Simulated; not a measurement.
# B4C: one candidate structure, part 2 of 3

Aim: relax B4C from this start, random cell without symmetry, and see where it ends.

DFT PBE, scalar-relativistic, plane waves, PAW. The steps go on from the part before.

**3. Coarse relaxation**

input.yaml reads:

```yaml
crystal:
  lattice:
    - [3.9409012525, -1.3898597138, 0.0]
    - [3.9409012525, 1.3898597138, 0.0]
    - [-2.1076140977, 0.0, 3.5477864515]
  atoms:
    - { symbol: B, position: [0.5704142406, 0.5704142406, 0.1027989878] }
    - { symbol: B, position: [0.5728867716, 0.5728867716, 0.7328588281] }
    - { symbol: B, position: [0.071989166, 0.071989166, 0.4281111305] }
    - { symbol: B, position: [0.9457457856, 0.9457457856, 0.7723551458] }
    - { symbol: C, position: [0.7081856877, 0.7081856877, 0.5468782388] }
basis:
  ecutwfc: 420
kpoints:
  mp_grid: { grid: [6, 6, 6] }
hamiltonian:
  xc: pbe
scf:
  occupations: { method: gaussian, width: 0.1 }
  lower_state_search: "off"
output:
  forces: true
  stress: true
  eigenvalues: true
relax:
  adjacent_minimum: "off"
  f_tol: 0.04
  max_steps: 70
  cell: { stress_tol: 0.4 }
```

Started as:

```console
$ dft run input.yaml --threads 1 --pin off --max-ram 2560MiB --backend cpu --events-out ev --progress --plain --runs-dir out
```

What it wrote:

```text
Warning: RAYON_NUM_THREADS=1 ignored (pool sized by the plan → 1); use --threads N
Engine: dft, x86_64-unknown-linux-gnu
Pseudopotentials: kind: paw
Pseudopotential: B, paw, valence charge 3, recommended cutoff 420 eV (normal), B.paw
Pseudopotential: C, paw, valence charge 4, recommended cutoff 420 eV (normal), C.paw
Functional definition: PBE
  parameter kappa = 0.804
  parameter beta = 0.06672455060314922
  exchange = pbe_x(kappa = kappa, mu = beta*pi^2/3)
  correlation = pbe_c(beta = beta)
Crystal: 5 atoms, lattice volume = 38.865 Å³
Basis set: ecut = 420 eV, 757 PW (Γ), exchange–correlation on 60×60×60 points (8 copies of the dense FFT grid, shifted against one another)
Bands: 13, of which v1, the nominal top of the filled ones, is band 8 counted from 1 (7 counted from 0)
Symmetry: 2 space group operations
Space group: Cm (ITA 8), of the structure as read, at distance tolerance 3.4e-5 Å
k-points: 68 of 216 (time reversal used)
Non-local potential: B, projectors of the file, l = 0: 2, l = 1: 2, l = 2: 1
Non-local potential: C, projectors of the file, l = 0: 2, l = 1: 2, l = 2: 1
PAW form: soft (Blöchl's): semilocal exchange-correlation on the pseudo side does not see the compensation charge
PAW one-centre angular grid: B, 110 points (default); XC on 64 Gauss nodes
PAW one-centre angular grid: C, 110 points (default); XC on 64 Gauss nodes
Initial density: superposition of atomic densities (neutral atoms: chi_scale 0, normalization atom), corrected by the library's trained network
Initial wavefunctions: pseudopotential atomic-orbital guess
Functional: x = pbe(κ = 0.804, μ = 0.2195149727645171), c = pbe(β = 0.06672455060314922)
SCF iter   1: F=—  HF=-872.399125 eV  |F-HF|=—  |Δ(HF+E_count)|=         —  Δρ=1.21e-2  dr2=8.84e-2  ethr=1.77e-3  ⟨swp⟩=6.0  Hψ=5212  notcnv=0
preconditioner: auto → none  [metal: Δε(μ)=0.043 eV  Ē_g=12.836 eV  σ=0.100 eV  W_gap=0.24  n_scr=6 (ndim 8)  ℏωp=23.8 eV  f_vac=0.002  D(μ)=0.41/eV (n_scr^D=0)  sad-step TF]
SCF iter   2: F=—  HF=-872.380790 eV  |F-HF|=—  |Δ(HF+E_count)|=   1.83e-2  Δρ=5.76e-3  dr2=1.80e-2  ethr=5.52e-4  ⟨swp⟩=1.0  Hψ=1428  notcnv=0
SCF iter   3: F=—  HF=-872.376660 eV  |F-HF|=—  |Δ(HF+E_count)|=   4.13e-3  Δρ=9.00e-4  dr2=3.37e-4  ethr=1.13e-4  ⟨swp⟩=2.7  Hψ=1265  notcnv=0
SCF iter   4: F=—  HF=-872.376671 eV  |F-HF|=—  |Δ(HF+E_count)|=   1.10e-5  Δρ=4.51e-4  dr2=9.85e-5  ethr=2.10e-6  ⟨swp⟩=2.0  Hψ=1359  notcnv=0
SCF iter   5: F=—  HF=-872.376652 eV  |F-HF|=—  |Δ(HF+E_count)|=   1.91e-5  Δρ=1.46e-4  dr2=9.97e-6  ethr=6.16e-7  ⟨swp⟩=2.0  Hψ=1366  notcnv=0  defer=6
SCF iter   6: F=—  HF=-872.376650 eV  |F-HF|=—  |Δ(HF+E_count)|=   1.52e-6  Δρ=2.90e-5  dr2=2.00e-7  ethr=6.23e-8  ⟨swp⟩=2.2  Hψ=1258  notcnv=0  defer=7
SCF iter   7: F=-872.376650 eV  HF=-872.376650 eV  |F-HF|=8.81e-9  |Δ(HF+E_count)|=   1.55e-7  Δρ=6.60e-6  dr2=1.00e-8  ethr=6.25e-10  ⟨swp⟩=9.2  Hψ=4384  notcnv=0
SCF 1 converged in 7 iterations: F = -872.376650 eV  dr2 = 1.00e-8
relax step   1: F+E_penalty+E_count = -872.37665020 eV  Δ(F+E_penalty+E_count) = +0.000e0 eV  max|allowed force component| = 6.911e-2 eV/Å  Δτ_max = 0.0000 Å  P = +0.102 GPa  Ω = 38.865 Å³  (7 SCF iters, dr2 threshold 1.00e-7 eV, accepted)
Crystal: 5 atoms, lattice volume = 38.873 Å³
Basis set: ecut = 420 eV, 761 PW (Γ), exchange–correlation on 60×60×60 points (8 copies of the dense FFT grid, shifted against one another)
Initial density: handed on by an earlier stage of this run
Initial wavefunctions: those handed on with the density
iter 1 solved again at ethr=4.58e-7 eV; its pass at ethr=3.10e-3 eV (dr2=7.33e-5 eV) is discarded
SCF iter   1: F=—  HF=-872.376904 eV  |F-HF|=—  |Δ(HF+E_count)|=         —  Δρ=3.51e-4  dr2=7.40e-5  ethr=4.58e-7  ⟨swp⟩=2.7  Hψ=6025  notcnv=0
preconditioner: auto → none  [metal: Δε(μ)=0.098 eV  Ē_g=12.794 eV  σ=0.100 eV  W_gap=0.45  n_scr=6 (ndim 8)  ℏωp=23.8 eV  f_vac=0.000  D(μ)=0.32/eV (n_scr^D=0)]
SCF iter   2: F=—  HF=-872.376887 eV  |F-HF|=—  |Δ(HF+E_count)|=   1.70e-5  Δρ=1.46e-4  dr2=1.36e-5  ethr=4.58e-7  ⟨swp⟩=2.2  Hψ=1296  notcnv=0
SCF iter   3: F=—  HF=-872.376883 eV  |F-HF|=—  |Δ(HF+E_count)|=   3.42e-6  Δρ=5.84e-5  dr2=6.40e-7  ethr=8.52e-8  ⟨swp⟩=2.3  Hψ=1238  notcnv=0
SCF iter   4: F=-872.376883 eV  HF=-872.376883 eV  |F-HF|=1.43e-8  |Δ(HF+E_count)|=   8.30e-8  Δρ=1.56e-5  dr2=3.79e-8  ethr=3.12e-9  ⟨swp⟩=5.1  Hψ=4286  notcnv=0
SCF 2 converged in 4 iterations: F = -872.376883 eV  dr2 = 3.79e-8
relax step   2: F+E_penalty+E_count = -872.37688344 eV  Δ(F+E_penalty+E_count) = -2.332e-4 eV  max|allowed force component| = 5.221e-2 eV/Å  Δτ_max = 0.0013 Å  P = +0.057 GPa  Ω = 38.873 Å³  energy of the carried Pulay correction = -2.327e-5 eV  (4 SCF iters, dr2 threshold 5.00e-7 eV, accepted)
Crystal: 5 atoms, lattice volume = 38.887 Å³
iter 1 solved again at ethr=2.20e-6 eV; its pass at ethr=3.10e-3 eV (dr2=3.53e-4 eV) is discarded
SCF iter   1: F=—  HF=-872.377256 eV  |F-HF|=—  |Δ(HF+E_count)|=         —  Δρ=7.75e-4  dr2=3.56e-4  ethr=2.20e-6  ⟨swp⟩=1.8  Hψ=5663  notcnv=0
preconditioner: auto → none  [insulator: Δε(μ)=0.129 eV  Ē_g=12.791 eV  σ=0.100 eV  W_gap=0.56  n_scr=6 (ndim 8)  ℏωp=23.8 eV  f_vac=0.000  D(μ)=0.30/eV (n_scr^D=0)  ε∞_Penn≈4.5]
SCF iter   2: F=—  HF=-872.377163 eV  |F-HF|=—  |Δ(HF+E_count)|=   9.25e-5  Δρ=3.12e-4  dr2=5.98e-5  ethr=2.20e-6  ⟨swp⟩=2.1  Hψ=1281  notcnv=0
SCF iter   3: F=—  HF=-872.377148 eV  |F-HF|=—  |Δ(HF+E_count)|=   1.56e-5  Δρ=1.23e-4  dr2=3.15e-6  ethr=3.74e-7  ⟨swp⟩=2.1  Hψ=1242  notcnv=0
SCF iter   4: F=—  HF=-872.377148 eV  |F-HF|=—  |Δ(HF+E_count)|=   1.19e-7  Δρ=3.31e-5  dr2=1.80e-7  ethr=1.97e-8  ⟨swp⟩=2.1  Hψ=1411  notcnv=0
SCF iter   5: F=-872.377148 eV  HF=-872.377148 eV  |F-HF|=1.08e-8  |Δ(HF+E_count)|=   5.26e-8  Δρ=7.61e-6  dr2=2.12e-8  ethr=1.06e-9  ⟨swp⟩=5.1  Hψ=4140  notcnv=0
SCF 3 converged in 5 iterations: F = -872.377148 eV  dr2 = 2.12e-8
relax step   3: F+E_penalty+E_count = -872.37714785 eV  Δ(F+E_penalty+E_count) = -2.644e-4 eV  max|allowed force component| = 3.491e-2 eV/Å  Δτ_max = 0.0028 Å  P = -0.036 GPa  Ω = 38.887 Å³  energy of the carried Pulay correction = -5.977e-5 eV  (5 SCF iters, dr2 threshold 1.70e-7 eV, accepted)
Initial wavefunctions: pseudopotential atomic-orbital guess (no wavefunctions were taken with the density)
iter 1 solved again at ethr=2.53e-8 eV; its pass at ethr=3.10e-3 eV (dr2=4.05e-6 eV) is discarded
SCF iter   1: F=—  HF=-872.377201 eV  |F-HF|=—  |Δ(HF+E_count)|=         —  Δρ=1.35e-5  dr2=2.62e-8  ethr=2.53e-8  ⟨swp⟩=3.8  Hψ=7889  notcnv=0
preconditioner: auto → none  [insulator: Δε(μ)=0.121 eV  Ē_g=12.791 eV  σ=0.100 eV  W_gap=0.54  n_scr=6 (ndim 8)  ℏωp=23.8 eV  f_vac=0.000  D(μ)=0.31/eV (n_scr^D=0)  ε∞_Penn≈4.5]
SCF iter   2: F=—  HF=-872.377202 eV  |F-HF|=—  |Δ(HF+E_count)|=   7.64e-7  Δρ=6.59e-6  dr2=5.14e-9  ethr=1.64e-10  ⟨swp⟩=2.1  Hψ=1397  notcnv=0
SCF iter   3: F=-872.377202 eV  HF=-872.377202 eV  |F-HF|=5.53e-9  |Δ(HF+E_count)|=   1.00e-8  Δρ=3.77e-6  dr2=1.00e-9  ethr=2.00e-11  ⟨swp⟩=5.3  Hψ=3803  notcnv=0
SCF 4 converged in 3 iterations: F = -872.377202 eV  dr2 = 1.00e-9
relax step   4: F+E_penalty+E_count = -872.37720184 eV  Δ(F+E_penalty+E_count) = -5.399e-5 eV  max|allowed force component| = 3.489e-2 eV/Å  Δτ_max = 0.0000 Å  P = -0.034 GPa  Ω = 38.887 Å³  stress off target by 1.74e-1 GPa  SCF on the basis re-selected at this cell (its energy is not comparable with the rows above)  (3 SCF iters)
basis re-selected at this cell: Δ(F+E_penalty+E_count) = -5.399e-5 eV, ΔP = +0.002 GPa vs the last step (what re-selecting the basis moved, of the pressure what is left beyond the Pulay correction that the steps carried, after the strain that the cell walked since its last selection, with what the two solves' SCF thresholds leave and, on support functions, any second-order correction that the steps lacked; it is no measure of the basis error at this ecutwfc). This SCF's stress stands 1.74e-1 GPa from its target on what of the cell is left free (relax.cell.stress_tol is 4.00e-1 GPa) and its largest allowed force component is 3.49e-2 eV/Å (relax.f_tol is 4.00e-2 eV/Å): within both
SCF converged after 3 iterations
Free energy (F): -872.377202 eV
Harris-Foulkes:  -872.377202 eV  (|F-HF|=5.53e-9)
Internal energy: -872.375643 eV  (E = F + TS)
E sigma→0 (E₀):  -872.376422 eV
Entropy (-TS):   -0.001559 eV (-0.312 meV/atom)
Fermi energy:    9.026507 eV
--- Per-component energies (eV) ---
  E_band       = 19.209079
  E_kinetic    = 290.224455
  E_local      = -279.066185  (includes V_loc(G=0)·N_el)
  E_nonlocal   = 71.661352
  E_hartree    = 83.231459
  E_xc         = -177.090516
  E_vxc        = -212.762886  (∫ρ·V_xc dr)
  E_paw        = -413.604322  (= ΣΔE_a)
  E_vpaw       = -17.310520  (= ΣTr[D̂ρ^β])
  E_aug_tail   = -0.000004  (compensation charges beyond the density's cutoff)
  E_ewald      = -447.731881
  E_smearing   = -0.001559  (= −TS)
  E_closure    = 0.000000  (closes the sum)
  Σ components = -872.377202   (vs F -872.377202, Δ=0.00e0)
--- Forces (eV/Å), atoms counted from 1 ---
  atom   1  B      0.00230863     0.00000000     0.01213919
  atom   2  B     -0.02404101     0.00000000     0.00544492
  atom   3  B     -0.02668225     0.00000000     0.01680117
  atom   4  B      0.03089208     0.00000000    -0.03488754
  atom   5  C      0.01752248     0.00000000     0.00051258
  max |Σ_I F_I| component: 1.03e-5 eV/Å
--- Stress (GPa, compression-positive) ---
       -0.035066       0.000000       0.053329
        0.000000       0.086419       0.000000
        0.053328       0.000000      -0.153790
  P = ⅓ Tr σ = -0.0341 GPa (-0.341 kbar)
--- Band table (eV; the first three rows and the last of 68) ---
  k-point 0: bands = ["-8.7060", "-2.3498", "0.1075", "1.2239", "3.8711", "4.1630", "4.7795", "7.9677", "9.7135", "13.3644", "14.1965", "15.9094", "16.8918"]
  k-point 1: bands = ["-8.5512", "-3.0918", "0.4399", "1.1517", "3.9549", "3.9853", "5.5128", "7.7134", "10.6183", "13.2181", "14.2332", "15.6450", "16.7782"]
  k-point 2: bands = ["-8.1706", "-4.2213", "0.1816", "1.4384", "4.1552", "4.1561", "7.0432", "7.1864", "11.8382", "13.0063", "14.5295", "15.1089", "16.0114"]
  k-point 67: bands = ["-7.8172", "-4.9495", "-0.0419", "1.4766", "4.1048", "4.9493", "7.2097", "7.4560", "11.9828", "13.1563", "14.5900", "14.8435", "16.1486"]
--- Relaxed structure (3 steps of the walk, 3 accepted, 1 SCFs on fresh bases) ---
  F+E_penalty+E_count = -872.37720184 eV   max|allowed force component| = 3.489e-2 eV/Å   (the final SCF, on the basis selected at the relaxed cell)
  cell:  # Å, volume = 38.8874 Å³
    - [3.9397303965572386, -1.3889985198109744, 0.0047382885657537436]
    - [3.9397303965572386, 1.3889985198109744, 0.0047382885657537436]
    - [-2.1027222855907803, -1.4498776253103045e-19, 3.5505985647917897]
  atoms:
    - { symbol: B, position: [0.5708527840302788, 0.5708527840302788, 0.10360249236699229] }
    - { symbol: B, position: [0.5730013095260655, 0.5730013095260655, 0.7327798754827972] }
    - { symbol: B, position: [0.07165644854483008, 0.07165644854483008, 0.42840735867252333] }
    - { symbol: B, position: [0.9453457823868138, 0.9453457823868138, 0.7713957293013628] }
    - { symbol: C, position: [0.7083653270120117, 0.7083653270120117, 0.546816875176324] }
```

Wall time 34 s (1 thread of Intel Xeon at 2.50GHz (Skylake/Cascade Lake), shared host); peak memory 0.37 GiB.

Relaxation path:

```csv
step,E - E(step 1) (eV/cell),largest force component (eV/Å),pressure (GPa),volume (Å³)
1,0.0000,0.0691,0.10,38.86
2,-0.0002,0.0522,0.06,38.87
3,-0.0005,0.0349,-0.04,38.89
4,-0.0006,0.0349,-0.03,38.89
```

Step 1 is the start. Step 4 repeats the geometry before it on a plane-wave basis chosen anew for that cell, so its energy need not be comparable with the rows above.

Lengths and angles in the start's conventional setting:

|  | before | after | change |
| --- | --- | --- | --- |
| a (Å) | 7.882 | 7.879 | 0.0 % |
| b (Å) | 2.780 | 2.778 | -0.1 % |
| c (Å) | 4.127 | 4.127 | 0.0 % |
| β (°) | 120.71 | 120.57 | -0.1 % |
| volume (Å³/atom) | 7.77 | 7.78 | +0.1 % |
| shortest distance (Å) | 1.537 | 1.539 | +0.1 % |
| space group (0.01 Å) | Cm | Cm | same |

Forces and stress were held to the start's 2 operations: a distortion of lower symmetry was not tested.

(Part 2 of 3 ends here.)
